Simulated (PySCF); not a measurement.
# C₃H₇FOSi: core binding energies at several levels of theory, part 3 of 4

PySCF 2.14.0. Atoms count from 0. Earlier steps stand in the parts before.

## (7) Core holes by ΔSCF: HF, X2C

The job: settings as JSON, then the geometry in Å.

```
{"job": {"kind": "xps", "xc": "HF"}, "charge": 0, "multiplicity": 1}
O      0.598020    -1.115619     1.811940
C      0.472105    -0.630994     0.710476
Si     1.842101     0.600765     0.085212
C     -0.746946    -0.928140    -0.142810
C     -1.621587     0.295773    -0.326432
F     -0.905583     1.299723    -0.941986
H      1.542272     1.942646     0.663044
H      3.142756     0.106157     0.621199
H      1.901144     0.681974    -1.403361
H     -1.324111    -1.723809     0.354317
H     -0.420360    -1.286993    -1.133888
H     -2.497583     0.060255    -0.952354
H     -1.977708     0.673714     0.646828
```

With the program's defaults for keys left out, this is: delta-SCF UKS HF, pcX-2 on the ionised atom, pcseg-1 elsewhere, spin-free X2C.

What it wrote:

```text
ground state, core basis on atom 0 (O), 154 functions
  cycle   1  E = -581.36359265  |g| = 8.87e-01
  cycle   2  E = -581.46493683  |g| = 7.31e-01
  cycle   3  E = -581.55939826  |g| = 8.70e-02
  cycle   4  E = -581.56231995  |g| = 3.84e-02
  cycle   5  E = -581.56280765  |g| = 1.14e-02
  cycle   6  E = -581.56288591  |g| = 6.05e-03
  cycle   7  E = -581.56290842  |g| = 2.08e-03
  cycle   8  E = -581.56291109  |g| = 5.73e-04
  cycle   9  E = -581.56291134  |g| = 1.25e-04
  E(ground) = -581.56291134 Eh
hole in O 1s of atom 0
  cycle   1  E = -560.98155540  |g| = 2.20e+00
  cycle   2  E = -561.49313187  |g| = 1.23e+00
  cycle   3  E = -561.81565147  |g| = 1.17e-01
  cycle   4  E = -561.82096782  |g| = 3.29e-02
  cycle   5  E = -561.82171077  |g| = 1.55e-02
  cycle   6  E = -561.82203871  |g| = 5.18e-03
  cycle   7  E = -561.82207934  |g| = 2.53e-03
  cycle   8  E = -561.82208813  |g| = 1.35e-03
  cycle   9  E = -561.82209139  |g| = 4.01e-04
  E(ion) = -561.82209139 Eh   <S^2> = 0.7737   hole on atom = 1.000   binding energy = 537.175 eV
ground state, core basis on atom 1 (C), 154 functions
  cycle   1  E = -581.54209040  |g| = 4.83e-02
  cycle   2  E = -581.54230763  |g| = 3.28e-02
  cycle   3  E = -581.54249422  |g| = 4.76e-03
  cycle   4  E = -581.54249994  |g| = 6.12e-04
  cycle   5  E = -581.54250020  |g| = 2.36e-04
  E(ground) = -581.54250020 Eh
hole in C 1s of atom 1
  cycle   1  E = -570.20991383  |g| = 1.49e+00
  cycle   2  E = -570.45772047  |g| = 9.68e-01
  cycle   3  E = -570.74189659  |g| = 2.41e-01
  cycle   4  E = -570.76302322  |g| = 7.42e-02
  cycle   5  E = -570.76612917  |g| = 2.95e-02
  cycle   6  E = -570.76833417  |g| = 2.84e-02
  cycle   7  E = -570.76931485  |g| = 2.89e-02
  cycle   8  E = -570.76476087  |g| = 2.40e-02
  cycle   9  E = -570.75941905  |g| = 1.38e-02
  cycle  10  E = -570.75894885  |g| = 7.96e-03
[... 30 cycles left out ...]
  cycle  41  E = -570.75844912  |g| = 4.32e-03
  cycle  42  E = -570.75840519  |g| = 4.34e-03
  cycle  43  E = -570.75858047  |g| = 4.31e-03
  cycle  44  E = -570.75840670  |g| = 4.35e-03
  cycle  45  E = -570.75794215  |g| = 5.71e-03
  cycle  46  E = -570.75836358  |g| = 4.44e-03
  cycle  47  E = -570.75840626  |g| = 4.37e-03
  cycle  48  E = -570.75842627  |g| = 4.35e-03
  cycle  49  E = -570.75841943  |g| = 4.32e-03
  cycle  50  E = -570.75849870  |g| = 4.26e-03
hole again with damping 0.5
  cycle   1  E = -570.20991383  |g| = 1.49e+00
  cycle   2  E = -570.45772047  |g| = 9.68e-01
  cycle   3  E = -570.75770213  |g| = 1.15e-01
  cycle   4  E = -570.76290836  |g| = 5.31e-02
  cycle   5  E = -570.76447698  |g| = 3.76e-02
  cycle   6  E = -570.76657506  |g| = 2.88e-02
  cycle   7  E = -570.76868268  |g| = 2.87e-02
  cycle   8  E = -570.76977780  |g| = 2.93e-02
  cycle   9  E = -570.76206516  |g| = 1.99e-02
  cycle  10  E = -570.75953158  |g| = 1.18e-02
[... 60 cycles left out ...]
  cycle  71  E = -570.75862224  |g| = 4.28e-03
  cycle  72  E = -570.75892220  |g| = 4.96e-03
  cycle  73  E = -570.75875559  |g| = 4.55e-03
  cycle  74  E = -570.75559101  |g| = 1.73e-02
  cycle  75  E = -570.75836839  |g| = 4.31e-03
  cycle  76  E = -570.75811772  |g| = 4.93e-03
  cycle  77  E = -570.75840519  |g| = 4.28e-03
  cycle  78  E = -570.75848723  |g| = 4.24e-03
  cycle  79  E = -570.75828153  |g| = 4.55e-03
  cycle  80  E = -570.75834489  |g| = 4.43e-03
hole again, all orbitals by overlap
  cycle   1  E = -570.20991383  |g| = 1.49e+00
  cycle   2  E = -570.45772047  |g| = 9.68e-01
  cycle   3  E = -570.75770213  |g| = 1.15e-01
  cycle   4  E = -570.76290836  |g| = 5.31e-02
  cycle   5  E = -570.76447698  |g| = 3.76e-02
  cycle   6  E = -570.76657506  |g| = 2.88e-02
  cycle   7  E = -570.76868268  |g| = 2.87e-02
  cycle   8  E = -570.76977780  |g| = 2.93e-02
  cycle   9  E = -570.76206516  |g| = 1.99e-02
  cycle  10  E = -570.75953158  |g| = 1.18e-02
[... 60 cycles left out ...]
  cycle  71  E = -570.75862224  |g| = 4.28e-03
  cycle  72  E = -570.75892220  |g| = 4.96e-03
  cycle  73  E = -570.75875559  |g| = 4.55e-03
  cycle  74  E = -570.75559101  |g| = 1.73e-02
  cycle  75  E = -570.75836839  |g| = 4.31e-03
  cycle  76  E = -570.75811772  |g| = 4.93e-03
  cycle  77  E = -570.75840519  |g| = 4.28e-03
  cycle  78  E = -570.75848723  |g| = 4.24e-03
  cycle  79  E = -570.75828153  |g| = 4.55e-03
  cycle  80  E = -570.75834489  |g| = 4.43e-03
  E(ion) = -570.75834489 Eh   <S^2> = 0.9374   hole on atom = 1.000   binding energy = 293.452 eV
ground state, core basis on atom 2 (Si), 165 functions
  cycle   1  E = -581.59953185  |g| = 7.33e-02
  cycle   2  E = -581.59974644  |g| = 8.91e-03
  cycle   3  E = -581.59976208  |g| = 3.63e-03
  cycle   4  E = -581.59976552  |g| = 1.30e-03
  cycle   5  E = -581.59976601  |g| = 4.45e-04
  E(ground) = -581.59976601 Eh
hole in Si 1s of atom 2
  cycle   1  E = -512.65059926  |g| = 4.32e+00
  cycle   2  E = -513.60173595  |g| = 1.01e+00
  cycle   3  E = -513.69701552  |g| = 1.08e-01
  cycle   4  E = -513.69944325  |g| = 5.96e-02
  cycle   5  E = -513.70076258  |g| = 8.68e-03
  cycle   6  E = -513.70082640  |g| = 3.70e-03
  cycle   7  E = -513.70084986  |g| = 2.12e-03
  cycle   8  E = -513.70086219  |g| = 1.15e-03
  cycle   9  E = -513.70086667  |g| = 6.02e-04
  cycle  10  E = -513.70086780  |g| = 3.86e-04
  E(ion) = -513.70086780 Eh   <S^2> = 0.7556   hole on atom = 1.000   binding energy = 1847.623 eV
hole in Si 2p of atom 2
  cycle   1  E = -577.36188671  |g| = 1.20e+00
  cycle   2  E = -577.65120005  |g| = 3.97e-01
  cycle   3  E = -577.67797508  |g| = 6.10e-02
  cycle   4  E = -577.67908629  |g| = 3.60e-02
  cycle   5  E = -577.67965907  |g| = 7.64e-03
  cycle   6  E = -577.67975570  |g| = 4.26e-03
  cycle   7  E = -577.67979959  |g| = 2.26e-03
  cycle   8  E = -577.67981526  |g| = 1.12e-03
  cycle   9  E = -577.67981929  |g| = 6.65e-04
  cycle  10  E = -577.67982061  |g| = 5.43e-04
  cycle  11  E = -577.67982151  |g| = 5.23e-04
  cycle  12  E = -577.67982279  |g| = 5.15e-04
  cycle  13  E = -577.67982670  |g| = 4.95e-04
  E(ion) = -577.67982670 Eh   <S^2> = 0.7626   hole on atom = 1.002   binding energy = 106.667 eV
  2p3/2 = 106.466 eV   2p1/2 = 107.061 eV
ground state, core basis on atom 3 (C), 154 functions
  cycle   1  E = -581.53678756  |g| = 3.28e-02
  cycle   2  E = -581.53698563  |g| = 5.82e-03
  cycle   3  E = -581.53699725  |g| = 3.02e-03
  cycle   4  E = -581.53699955  |g| = 9.64e-04
  cycle   5  E = -581.53699987  |g| = 2.67e-04
  E(ground) = -581.53699987 Eh
hole in C 1s of atom 3
  cycle   1  E = -570.27594155  |g| = 1.50e+00
  cycle   2  E = -570.61224534  |g| = 8.03e-01
  cycle   3  E = -570.82159929  |g| = 1.47e-01
  cycle   4  E = -570.82889878  |g| = 6.22e-02
  cycle   5  E = -570.83050825  |g| = 1.76e-02
  cycle   6  E = -570.83097172  |g| = 1.03e-02
  cycle   7  E = -570.83119897  |g| = 5.02e-03
  cycle   8  E = -570.83125136  |g| = 1.66e-03
  cycle   9  E = -570.83125687  |g| = 8.16e-04
  cycle  10  E = -570.83125847  |g| = 6.92e-04
  cycle  11  E = -570.83126011  |g| = 6.66e-04
  cycle  12  E = -570.83126239  |g| = 6.51e-04
  cycle  13  E = -570.83126838  |g| = 6.21e-04
  cycle  14  E = -570.83128385  |g| = 5.35e-04
  cycle  15  E = -570.83130825  |g| = 4.31e-04
  cycle  16  E = -570.83130816  |g| = 2.82e-04
  E(ion) = -570.83130816 Eh   <S^2> = 0.7948   hole on atom = 1.000   binding energy = 291.317 eV
ground state, core basis on atom 4 (C), 154 functions
  cycle   1  E = -581.53805673  |g| = 3.16e-02
  cycle   2  E = -581.53818565  |g| = 7.48e-03
  cycle   3  E = -581.53819638  |g| = 3.90e-03
  cycle   4  E = -581.53819967  |g| = 9.63e-04
  cycle   5  E = -581.53819993  |g| = 3.18e-04
  E(ground) = -581.53819993 Eh
hole in C 1s of atom 4
  cycle   1  E = -570.19825937  |g| = 1.48e+00
  cycle   2  E = -570.53575525  |g| = 7.95e-01
  cycle   3  E = -570.73062654  |g| = 1.50e-01
  cycle   4  E = -570.73858927  |g| = 4.78e-02
  cycle   5  E = -570.73968191  |g| = 1.91e-02
  cycle   6  E = -570.74028502  |g| = 1.29e-02
  cycle   7  E = -570.74063808  |g| = 8.29e-03
  cycle   8  E = -570.74080356  |g| = 3.68e-03
  cycle   9  E = -570.74084298  |g| = 2.07e-03
  cycle  10  E = -570.74085474  |g| = 1.37e-03
  cycle  11  E = -570.74086248  |g| = 9.87e-04
  cycle  12  E = -570.74086637  |g| = 9.23e-04
  cycle  13  E = -570.74087005  |g| = 9.07e-04
  cycle  14  E = -570.74087772  |g| = 8.87e-04
  cycle  15  E = -570.74090687  |g| = 8.11e-04
  cycle  16  E = -570.74095395  |g| = 6.78e-04
  cycle  17  E = -570.74096245  |g| = 5.05e-04
  cycle  18  E = -570.74097390  |g| = 3.60e-04
  E(ion) = -570.74097390 Eh   <S^2> = 0.8250   hole on atom = 1.000   binding energy = 293.807 eV
ground state, core basis on atom 5 (F), 154 functions
  cycle   1  E = -581.58653920  |g| = 3.87e-02
  cycle   2  E = -581.58662782  |g| = 8.89e-03
  cycle   3  E = -581.58663769  |g| = 4.78e-03
  cycle   4  E = -581.58664090  |g| = 5.49e-04
  cycle   5  E = -581.58664106  |g| = 1.93e-04
  E(ground) = -581.58664106 Eh
hole in F 1s of atom 5
  cycle   1  E = -555.26275487  |g| = 2.56e+00
  cycle   2  E = -555.93008908  |g| = 1.17e+00
  cycle   3  E = -556.15364691  |g| = 8.49e-02
  cycle   4  E = -556.15551878  |g| = 2.32e-02
  cycle   5  E = -556.15575255  |g| = 1.31e-02
  cycle   6  E = -556.15585142  |g| = 4.67e-03
  cycle   7  E = -556.15586613  |g| = 1.31e-03
  cycle   8  E = -556.15586767  |g| = 4.53e-04
  E(ion) = -556.15586767 Eh   <S^2> = 0.7614   hole on atom = 1.000   binding energy = 692.007 eV
```

It took 99 s on 1 thread of Arm Neoverse V1, shared host; peak memory 0.6 GiB.

Diagnosis: The run did not converge. Numbers from the part that failed are no properties of the molecule.

## (8) X-ray photoelectron lines: SCAN, X2C

The job, as its differences from that of step 7:

```diff
@@ -1,2 +1,2 @@
-{"job": {"kind": "xps", "xc": "HF"}, "charge": 0, "multiplicity": 1}
+{"job": {"kind": "xps", "basis": "pcX-1"}, "charge": 0, "multiplicity": 1}
 O      0.598020    -1.115619     1.811940
```

With the program's defaults for keys left out, this is: delta-SCF UKS SCAN, pcX-1 on the ionised atom, pcseg-1 elsewhere, spin-free X2C.

What it wrote:

```text
ground state, core basis on atom 0 (O), 133 functions
  cycle   1  E = -583.47363683  |g| = 8.58e-01
  cycle   2  E = -582.60544275  |g| = 2.18e+00
  cycle   3  E = -583.58922033  |g| = 2.96e-01
  cycle   4  E = -583.60494229  |g| = 1.41e-01
  cycle   5  E = -583.60826655  |g| = 3.16e-02
  cycle   6  E = -583.60843127  |g| = 1.32e-02
  cycle   7  E = -583.60846831  |g| = 2.97e-03
  cycle   8  E = -583.60847283  |g| = 7.15e-04
  cycle   9  E = -583.60847203  |g| = 1.75e-04
  E(ground) = -583.64371710 Eh
hole in O 1s of atom 0
  cycle   1  E = -563.00540996  |g| = 2.21e+00
  cycle   2  E = -561.52539631  |g| = 2.49e+00
  cycle   3  E = -563.39977586  |g| = 9.49e-01
  cycle   4  E = -563.78094251  |g| = 4.02e-01
  cycle   5  E = -563.82930072  |g| = 1.27e-01
  cycle   6  E = -563.83451641  |g| = 4.63e-02
  cycle   7  E = -563.83555712  |g| = 1.07e-02
  cycle   8  E = -563.83559612  |g| = 5.56e-03
  cycle   9  E = -563.83561159  |g| = 1.25e-03
  cycle  10  E = -563.83561259  |g| = 4.83e-04
  E(ion) = -563.87290271 Eh   <S^2> = 0.7659   hole on atom = 1.000   binding energy = 537.991 eV
ground state, core basis on atom 1 (C), 133 functions
  cycle   1  E = -583.60606742  |g| = 3.40e-02
  cycle   2  E = -583.60569633  |g| = 5.10e-02
  cycle   3  E = -583.60622293  |g| = 1.79e-02
  cycle   4  E = -583.60627598  |g| = 6.38e-03
  cycle   5  E = -583.60628691  |g| = 8.13e-04
  cycle   6  E = -583.60628823  |g| = 1.71e-04
  E(ground) = -583.64355822 Eh
hole in C 1s of atom 1
  cycle   1  E = -572.27141580  |g| = 1.50e+00
  cycle   2  E = -569.50535950  |g| = 2.51e+00
  cycle   3  E = -572.36385392  |g| = 1.02e+00
  cycle   4  E = -572.66776257  |g| = 6.52e-01
  cycle   5  E = -572.78823873  |g| = 3.36e-01
  cycle   6  E = -572.82905262  |g| = 1.23e-01
  cycle   7  E = -572.83588011  |g| = 2.83e-02
  cycle   8  E = -572.83636960  |g| = 1.11e-02
  cycle   9  E = -572.83660998  |g| = 7.74e-03
  cycle  10  E = -572.83682390  |g| = 5.89e-03
  cycle  11  E = -572.83700733  |g| = 2.96e-03
  cycle  12  E = -572.83702654  |g| = 1.65e-03
  cycle  13  E = -572.83703073  |g| = 1.07e-03
  cycle  14  E = -572.83703386  |g| = 7.60e-04
  cycle  15  E = -572.83703565  |g| = 6.11e-04
  cycle  16  E = -572.83703988  |g| = 5.72e-04
  cycle  17  E = -572.83704419  |g| = 4.97e-04
  E(ion) = -572.87290780 Eh   <S^2> = 0.8516   hole on atom = 1.000   binding energy = 293.084 eV
ground state, core basis on atom 2 (Si), 145 functions
  cycle   1  E = -583.70275078  |g| = 1.84e-01
  cycle   2  E = -583.70183939  |g| = 8.17e-02
  cycle   3  E = -583.69936180  |g| = 1.37e-01
  cycle   4  E = -583.70313177  |g| = 2.14e-02
  cycle   5  E = -583.70323817  |g| = 4.47e-03
  cycle   6  E = -583.70324258  |g| = 4.08e-04
  E(ground) = -583.69903980 Eh
hole in Si 1s of atom 2
  cycle   1  E = -514.77642371  |g| = 4.35e+00
  cycle   2  E = -514.78824444  |g| = 2.17e+00
  cycle   3  E = -515.14589665  |g| = 1.18e+00
  cycle   4  E = -515.63755262  |g| = 6.99e-01
  cycle   5  E = -515.81383658  |g| = 2.02e-01
  cycle   6  E = -515.83208966  |g| = 6.21e-02
  cycle   7  E = -515.83400775  |g| = 2.32e-02
  cycle   8  E = -515.83425690  |g| = 6.93e-03
  cycle   9  E = -515.83427027  |g| = 2.66e-03
  cycle  10  E = -515.83427352  |g| = 4.19e-04
  E(ion) = -515.83846744 Eh   <S^2> = 0.7525   hole on atom = 1.000   binding energy = 1846.580 eV
hole in Si 2p of atom 2
  cycle   1  E = -579.43086927  |g| = 1.23e+00
  cycle   2  E = -579.19112025  |g| = 1.20e+00
  cycle   3  E = -579.54050453  |g| = 6.95e-01
  cycle   4  E = -579.73957974  |g| = 1.74e-01
  cycle   5  E = -579.74942292  |g| = 7.36e-02
  cycle   6  E = -579.75236107  |g| = 2.05e-02
  cycle   7  E = -579.75257642  |g| = 5.82e-03
  cycle   8  E = -579.75258603  |g| = 3.22e-03
  cycle   9  E = -579.75258966  |g| = 7.13e-04
  cycle  10  E = -579.75259073  |g| = 3.81e-04
  E(ion) = -579.76012663 Eh   <S^2> = 0.7531   hole on atom = 1.002   binding energy = 107.183 eV
  2p3/2 = 106.965 eV   2p1/2 = 107.585 eV
ground state, core basis on atom 3 (C), 133 functions
  cycle   1  E = -583.60667999  |g| = 4.66e-02
  cycle   2  E = -583.60646095  |g| = 5.42e-02
  cycle   3  E = -583.60721043  |g| = 1.55e-02
  cycle   4  E = -583.60724584  |g| = 8.38e-03
  cycle   5  E = -583.60725858  |g| = 2.11e-03
  cycle   6  E = -583.60726028  |g| = 5.93e-04
  cycle   7  E = -583.60726022  |g| = 8.85e-05
  E(ground) = -583.64533216 Eh
hole in C 1s of atom 3
  cycle   1  E = -572.33843543  |g| = 1.51e+00
  cycle   2  E = -571.28262111  |g| = 2.08e+00
  cycle   3  E = -572.69483788  |g| = 7.13e-01
  cycle   4  E = -572.76144746  |g| = 5.90e-01
  cycle   5  E = -572.89885818  |g| = 9.94e-02
  cycle   6  E = -572.90115895  |g| = 6.29e-02
  cycle   7  E = -572.90245445  |g| = 6.44e-03
  cycle   8  E = -572.90247740  |g| = 3.48e-03
  cycle   9  E = -572.90248523  |g| = 1.26e-03
  cycle  10  E = -572.90248686  |g| = 5.86e-04
  cycle  11  E = -572.90248701  |g| = 1.65e-04
  E(ion) = -572.93952152 Eh   <S^2> = 0.7690   hole on atom = 1.000   binding energy = 291.320 eV
ground state, core basis on atom 4 (C), 133 functions
  cycle   1  E = -583.60641716  |g| = 4.34e-02
  cycle   2  E = -583.60612496  |g| = 5.47e-02
  cycle   3  E = -583.60680994  |g| = 6.31e-03
  cycle   4  E = -583.60680806  |g| = 6.84e-03
  cycle   5  E = -583.60681747  |g| = 1.90e-03
  cycle   6  E = -583.60681707  |g| = 3.85e-04
  E(ground) = -583.64361674 Eh
hole in C 1s of atom 4
  cycle   1  E = -572.26742710  |g| = 1.50e+00
  cycle   2  E = -569.24935403  |g| = 2.63e+00
  cycle   3  E = -569.96217339  |g| = 2.24e+00
  cycle   4  E = -572.68546908  |g| = 5.69e-01
  cycle   5  E = -572.68056618  |g| = 5.86e-01
  cycle   6  E = -572.80362832  |g| = 1.66e-01
  cycle   7  E = -572.81385781  |g| = 3.24e-02
  cycle   8  E = -572.81436617  |g| = 1.76e-02
  cycle   9  E = -572.81453708  |g| = 3.63e-03
  cycle  10  E = -572.81454709  |g| = 1.76e-03
  cycle  11  E = -572.81454856  |g| = 9.14e-04
  cycle  12  E = -572.81455018  |g| = 3.52e-04
  E(ion) = -572.85166560 Eh   <S^2> = 0.7725   hole on atom = 1.000   binding energy = 293.664 eV
ground state, core basis on atom 5 (F), 133 functions
  cycle   1  E = -583.60363927  |g| = 4.60e-02
  cycle   2  E = -583.60340399  |g| = 4.72e-02
  cycle   3  E = -583.60391751  |g| = 1.50e-02
  cycle   4  E = -583.60393428  |g| = 1.16e-02
  cycle   5  E = -583.60396033  |g| = 2.68e-03
  cycle   6  E = -583.60396042  |g| = 3.69e-04
  E(ground) = -583.64356650 Eh
hole in F 1s of atom 5
  cycle   1  E = -557.25859561  |g| = 2.57e+00
  cycle   2  E = -555.38381631  |g| = 2.64e+00
  cycle   3  E = -556.03960081  |g| = 1.90e+00
  cycle   4  E = -558.08386883  |g| = 3.52e-01
  cycle   5  E = -558.10678613  |g| = 2.17e-01
  cycle   6  E = -558.12839050  |g| = 8.77e-02
  cycle   7  E = -558.13078700  |g| = 4.30e-02
  cycle   8  E = -558.13153294  |g| = 1.12e-02
  cycle   9  E = -558.13158864  |g| = 1.15e-03
  cycle  10  E = -558.13159185  |g| = 4.00e-04
  E(ion) = -558.17624099 Eh   <S^2> = 0.7566   hole on atom = 1.000   binding energy = 693.001 eV
```

Wall time 48 s (1 thread of Arm Neoverse V1, shared host); peak memory 0.6 GiB.

The holes in one table. −ε is the ground-state orbital energy:

| hole | stands for | environment | ΔSCF (eV; 2p as the shell's mean) | −ε (eV) | ⟨S²⟩ |
| --- | --- | --- | --- | --- | --- |
| O1s on O0 | O0 | carbonyl oxygen | 537.99 | 516.6 | 0.766 |
| C1s on C1 | C1 | carbonyl carbon | 293.08 (doubtful) | 276.1 | 0.852 |
| Si1s on Si2 | Si2 | silicon bonded to C, 3 H | 1846.58 | 1793.4 | 0.752 |
| Si2p on Si2 | Si2 | silicon bonded to C, 3 H | 107.17 | 96.3 | 0.753 |
| C1s on C3 | C3 | sp3 CH2 α to a carbonyl | 291.32 | 274.3 | 0.769 |
| C1s on C4 | C4 | sp3 CH2 bonded to F | 293.66 | 276.2 | 0.773 |
| F1s on F5 | F5 | fluorine on an sp3 carbon | 693.00 | 666.4 | 0.757 |

Doubtful: the ion did not converge, its hole moved, or its ⟨S²⟩ is well above 0.75.

With the spin-orbit splitting: Si2 2p3/2 106.96, 2p1/2 107.58 eV. The table gives each 2p level as the mean over the whole 2p shell (two parts 2p3/2, one part 2p1/2), which differs a little from the single hole in the log.

(Continued in part 4 of 4.)
